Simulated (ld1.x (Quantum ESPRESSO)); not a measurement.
# A TM potential for thorium, from input to tests

Aim: build the potential from the settings below, then test how well it stands in for the atom: other configurations, scattering, ghost states and the plane-wave cutoff that it needs.

Method: ld1.x (Quantum ESPRESSO) 7.5, LDA (PW92), scalar-relativistic.

### 1 Starting point

The settings as typed:

```json
{"element": "thorium (Th, Z = 90)", "type": "norm-conserving Troullier–Martins (Kleinman–Bylander form)", "frozen core": "[Rn]", "valence charge": "4", "reference configuration": "5f0 6d2 7s2 7p0", "partial waves": "7p (bound, empty): rc 4.15 bohr; 6d (bound): rc 3.50 bohr; 5f (bound, empty): rc 1.70 bohr; 7s (bound): rc 3.60 bohr", "local potential": "the s channel", "core correction": "not asked for"}
```

The outer shells as boxes (Hund's rule for the drawing; the calculation is spin-unpolarised):

```
[Rn] core
5f [  ][  ][  ][  ][  ][  ][  ]
6d [↑ ][↑ ][  ][  ][  ]
7s [↑↓]
7p [  ][  ][  ]
```

### 2 The generation run

Input file Th.in:

```
 &input
   title='Th', zed=90., rel=1, dft='PW', iswitch=3,
   config='[Rn] 5f0 6d2 7s2 7p0',
   nld=4, rlderiv=4.50, eminld=-2.0, emaxld=5.0, deld=0.02
 /
 &inputp
   pseudotype=2, tm=.true., lloc=0,
   nlcc=.false.,
   file_pseudopw='Th.UPF', file_wfcaegen='ae.wfc', file_wfcncgen='nc.wfc', file_beta='beta', file_chi='chi'
 /
4
7P  2  1   0.00   0.00  4.15  4.15  0.0
6D  3  2   2.00   0.00  3.50  3.50  0.0
5F  4  3   0.00   0.00  1.70  1.70  0.0
7S  1  0   2.00   0.00  3.60  3.60  0.0
 &test
   configts(1)='5f0 6d2 7s2 7p0'
 /
```

Run with:

```bash
$ ld1.x < Th.in > Th.out
```

What the program wrote to Th.out (without the banner and most projector matrices):

```text
     Program LD1 v.7.5
     --------------------------- All-electron run ----------------------------

     Th
     scalar relativistic calculation

     atomic number is 90.00
     dft =PW   lsd =0 sic =0 latt =0  beta=0.20 tr2=1.0E-14
     Exchange-correlation= PW
                           (   1   4   0   0   0   0   0)
     mesh =1289 r(mesh) =  99.50325 a.u. xmin = -7.00 dx = 0.01250
     1 Ry =  13.60569312 eV, c = 137.03599908

     n l     nl                  e(Ry)          e(Ha)          e(eV)
     1 0     1S 1( 2.00)     -8083.4822     -4041.7411   -109981.3781
     2 0     2S 1( 2.00)     -1499.0391      -749.5196    -20395.4662
     2 1     2P 1( 6.00)     -1254.3361      -627.1680    -17066.1114
     3 0     3S 1( 2.00)      -375.6825      -187.8413     -5111.4212
     3 1     3P 1( 6.00)      -307.4048      -153.7024     -4182.4548
     4 0     4S 1( 2.00)       -94.3929       -47.1964     -1284.2807
     4 1     4P 1( 6.00)       -72.0763       -36.0381      -980.6476
     3 2     3D 1(10.00)      -246.2372      -123.1186     -3350.2279
     5 0     5S 1( 2.00)       -20.8263       -10.4132      -283.3567
     5 1     5P 1( 6.00)       -14.0047        -7.0024      -190.5438
     4 2     4D 1(10.00)       -48.9798       -24.4899      -666.4037
     6 0     6S 1( 2.00)        -3.3934        -1.6967       -46.1700
     5 2     5D 1(10.00)        -6.6861        -3.3430       -90.9687
     4 3     4F 1(14.00)       -24.2337       -12.1169      -329.7169
     6 1     6P 1( 6.00)        -1.7257        -0.8628       -23.4790
     5 3     5F 1( 0.00)        -0.2934        -0.1467        -3.9922
     6 2     6D 1( 2.00)        -0.2357        -0.1178        -3.2067
     7 0     7S 1( 2.00)        -0.3357        -0.1679        -4.5675
     7 1     7P 1( 0.00)        -0.0981        -0.0490        -1.3345

     final scf error:  4.9E-16 reached in  33 iterations

     Etot =  -52868.504400 Ry,  -26434.252200 Ha, -719312.646741 eV

     Ekin =   61681.563467 Ry,   30840.781734 Ha,  839220.423884 eV
     Encl = -133416.599932 Ry,  -66708.299966 Ha,-1815225.316182 eV
     Eh   =   19746.913734 Ry,    9873.456867 Ha,  268670.448389 eV
     Exc  =    -880.381670 Ry,    -440.190835 Ha,  -11978.202833 eV

     normalization and overlap integrals

     s(1S/1S) =  1.000000  <r> =   0.0141  <r2> =    0.0003  r(max) =   0.0084
     s(2S/2S) =  1.000000  <r> =   0.0592  <r2> =    0.0042  r(max) =   0.0498
     s(2P/2P) =  1.000000  <r> =   0.0549  <r2> =    0.0037  r(max) =   0.0423
     s(3S/3S) =  1.000000  <r> =   0.1528  <r2> =    0.0267  r(max) =   0.1405
     s(3P/3P) =  1.000000  <r> =   0.1566  <r2> =    0.0285  r(max) =   0.1441
     s(4S/4S) =  1.000000  <r> =   0.3318  <r2> =    0.1242  r(max) =   0.3167
     s(4P/4P) =  1.000000  <r> =   0.3567  <r2> =    0.1445  r(max) =   0.3371
     s(3D/3D) =  1.000000  <r> =   0.1422  <r2> =    0.0236  r(max) =   0.1165
     s(5S/5S) =  1.000000  <r> =   0.6968  <r2> =    0.5426  r(max) =   0.6621
     s(5P/5P) =  1.000000  <r> =   0.7848  <r2> =    0.6911  r(max) =   0.7318
     s(4D/4D) =  1.000000  <r> =   0.3709  <r2> =    0.1583  r(max) =   0.3371
     s(6S/6S) =  1.000000  <r> =   1.5311  <r2> =    2.6167  r(max) =   1.4017
     s(5D/5D) =  1.000000  <r> =   0.9291  <r2> =    0.9805  r(max) =   0.8396
     s(4F/4F) =  1.000000  <r> =   0.3703  <r2> =    0.1610  r(max) =   0.2975
     s(6P/6P) =  1.000000  <r> =   1.8759  <r2> =    3.9574  r(max) =   1.6698
     s(5F/5F) =  1.000000  <r> =   1.5975  <r2> =    3.2013  r(max) =   1.1476
     s(6D/6D) =  1.000000  <r> =   3.1447  <r2> =   11.6763  r(max) =   2.4295
     s(7S/7S) =  1.000000  <r> =   4.0404  <r2> =   18.4067  r(max) =   3.4910
     s(7P/7P) =  1.000000  <r> =   5.8481  <r2> =   39.0542  r(max) =   4.8924

     ------------------------ End of All-electron run ------------------------

     --------------------- Generating NC pseudopotential ---------------------

      Generating local pot.: lloc=0, matching radius rcloc =   3.6000

      Wfc   7P  rcut= 4.159  Using Troullier-Martins method

      Wfc   6D  rcut= 3.491  Using Troullier-Martins method

      Wfc   5F  rcut= 1.691  Using Troullier-Martins method

     ------------------- End of pseudopotential generation -------------------

     [... the all-electron block is printed once more ...]


     Computing logarithmic derivative in   4.51073
     Computing logarithmic derivative in   4.51073
     Computing the partial wave expansion
       no projector for channel:   0
     R is outside the sphere for l=    1 j= 0.00
     R is outside the sphere for l=    2 j= 0.00
     R is outside the sphere for l=    3 j= 0.00

     ---------------------- Testing the pseudopotential ----------------------

     Th
     scalar relativistic calculation

     atomic number is 90.00   valence charge is  4.00
     dft =PW   lsd =0 sic =0 latt =0  beta=0.20 tr2=1.0E-14
     mesh =1289 r(mesh) =  99.50325 xmin = -7.00 dx = 0.01250

     n l     nl             e AE (Ry)        e PS (Ry)    De AE-PS (Ry)
     4 3     5F   1( 0.00)       -0.29342       -0.29341       -0.00001
     3 2     6D   1( 2.00)       -0.23569       -0.23569        0.00000
     1 0     7S   1( 2.00)       -0.33570       -0.33570        0.00000
     2 1     7P   1( 0.00)       -0.09809       -0.09809       -0.00000

     eps = 6.0E-15  iter =  7

     Etot =  -52868.504400 Ry,  -26434.252200 Ha, -719312.646741 eV
     Etotps =    -4.732608 Ry,      -2.366304 Ha,     -64.390418 eV

     Ekin =       2.881311 Ry,       1.440656 Ha,      39.202239 eV
     Encl =      -7.987370 Ry,      -3.993685 Ha,    -108.673700 eV
     Ehrt =       4.001680 Ry,       2.000840 Ha,      54.445629 eV
     Ecxc =      -1.369904 Ry,      -0.684952 Ha,     -18.638497 eV
     Epseu=      -2.258326 Ry,      -1.129163 Ha,     -30.726089 eV

     ---------------------- End of pseudopotential test ----------------------
```

It took 2.9 s on 1 thread of Neoverse-V1, shared host. This counts the later configuration tests of the new file too.

All-electron and pseudo partial waves u(r) = r·R(r), from the program's wave files:

```tsv
r (bohr)	7p AE	7p PS
0.208	-0.0458	0.0015
0.415	0.0131	0.0058
0.622	0.1276	0.0129
0.830	0.0478	0.0229
1.038	-0.0843	0.0354
1.245	-0.1760	0.0504
1.453	-0.2082	0.0678
1.660	-0.1905	0.0875
1.868	-0.1397	0.1095
2.075	-0.0710	0.1339
2.282	0.0048	0.1608
2.490	0.0808	0.1905
2.698	0.1522	0.2229
2.905	0.2166	0.2574
3.113	0.2733	0.2937
3.320	0.3216	0.3299
3.528	0.3620	0.3645
3.735	0.3947	0.3951
3.943	0.4206	0.4206
4.150	0.4400	0.4400
4.358	0.4537	0.4537
4.565	0.4624	0.4624
4.773	0.4666	0.4666
4.980	0.4670	0.4670
5.188	0.4641	0.4641
5.395	0.4584	0.4584
```

[end of part 1 of 2]
